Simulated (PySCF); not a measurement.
**r2SCAN/STO-3G run of SnCl2 (SMILES [Cl][Sn][Cl])**

What is the vertical singlet–triplet gap of SnCl2 at r2SCAN/STO-3G? The job is set up through a Python script.

The calculation is run with PySCF 2.14.0.

12 further runs of the same task are left out: 3 that didn't finish, 9 set aside as unsound or not needed.

## 1. The structure to begin with

SnCl2: 3 atoms, total charge 0, spin state singlet. As SMILES, `[Cl][Sn][Cl]`. The coordinates come from a PBE0-D4/def2-TZVP relaxation.

Bond lengths: Cl1–Sn2 2.363 Å, Sn2–Cl3 2.363 Å. Angles: Cl1–Sn2–Cl3 98.4°.

## 2. A single-point energy at r2SCAN/STO-3G

Contents of run.py:

```python
# [Cl][Sn][Cl]
from pyscf import gto, dft

molecule = gto.M(
    atom='''
Cl     2.181122     2.306789     1.428633
Sn    -1.505923     0.980579    -0.711671
Cl    -0.695797    -3.410011    -0.741906
''',
    unit='bohr',
    spin=0,
    basis='sto-3g',
    max_memory=1860,
    verbose=3,
)

mf = dft.RKS(molecule)
mf.xc = 'r2scan'
mf.conv_tol = 1e-10
mf.grids.level = 5
mf.kernel()
if not mf.converged:
    mf = mf.newton().run(mf.mo_coeff, mf.mo_occ)

etot = mf.e_tot
print('Final energy', etot)
```

Started as:

```console
OMP_NUM_THREADS=1 python run.py
```

The log of the run:

```text
converged SCF energy = -6875.98595239667
Final energy -6875.98595239667
```

Wall time 3.3 s (1 thread of AMD EPYC 9R45 (Zen 5), shared host); peak memory 0.31 GiB.

## 3. The triplet, same level

Contents of run.py:

```python
from pyscf import gto, dft

molecule = gto.M(
    atom='''
Cl     2.181122     2.306789     1.428633
Sn    -1.505923     0.980579    -0.711671
Cl    -0.695797    -3.410011    -0.741906
''',
    verbose=3,
    basis='sto-3g',
    max_memory=1860,
    spin=2,
    unit='bohr',
)

ks = dft.UKS(molecule)
ks.xc = 'r2scan'
ks.conv_tol = 1e-10
ks.grids.level = 5
ks.kernel()
if not ks.converged:
    ks = ks.newton().run(ks.mo_coeff, ks.mo_occ)

e_tot = ks.e_tot
print(f'total energy: {e_tot:.8f} hartree')
```

Started as:

```console
OMP_NUM_THREADS=1 python run.py
```

The log of the run:

```text
WARN: HOMO -0.43925940351793 >= LUMO -0.560607153789734

WARN: HOMO -0.04212278252713 >= LUMO -0.105109157208609

WARN: HOMO -0.0780605522851817 >= LUMO -0.12201111358519

WARN: HOMO -0.0735659132873017 >= LUMO -0.117090726118057

WARN: HOMO -0.0742227265995225 >= LUMO -0.115795438931068

WARN: HOMO -0.0743849492415019 >= LUMO -0.115688480154155

WARN: HOMO -0.0743956873049657 >= LUMO -0.115682378232428

WARN: HOMO -0.0743950111009094 >= LUMO -0.115685873147656

WARN: HOMO -0.0743949217160373 >= LUMO -0.115685967742494

WARN: HOMO -0.0743949534082548 >= LUMO -0.115685991664282

converged SCF energy = -6875.90795162834  <S^2> = 2.0029792  2S+1 = 3.0019855
total energy: -6875.90795163 hartree
```

Wall time 5.4 s (1 thread of AMD EPYC 9R45 (Zen 5), shared host); peak memory 0.32 GiB.

## 4. What came out

Level: r2SCAN/STO-3G.

| quantity | value |
| --- | --- |
| singlet: total energy | -6875.98595 Eh |
| singlet: dipole moment | 2.95 D |
| singlet: HOMO energy | -4.19 eV |
| singlet: LUMO energy | -1.22 eV |
| singlet: HOMO–LUMO gap | 2.97 eV |
| triplet: total energy | -6875.90795 Eh |
| triplet: dipole moment | 4.49 D |
| triplet: HOMO energy (highest over α and β) | -2.02 eV |
| triplet: ⟨S²⟩ | 2.003 |
| vertical energy of the triplet above the singlet | 2.123 eV |

What this shows: At this shape the triplet lies 2.12 eV (49 kcal/mol) above the singlet. In a minimal basis such a difference can be off by several eV, whatever the method. Mulliken charges (singlet) run from -0.37 on Cl1 to +0.73 on Sn2; they depend strongly on the basis. Relativity is left out (singlet) although the molecule holds a heavy atom. Mulliken charges (triplet) run from -0.34 on Cl1 to +0.67 on Sn2. Relativity is left out (triplet) although the molecule holds a heavy atom.
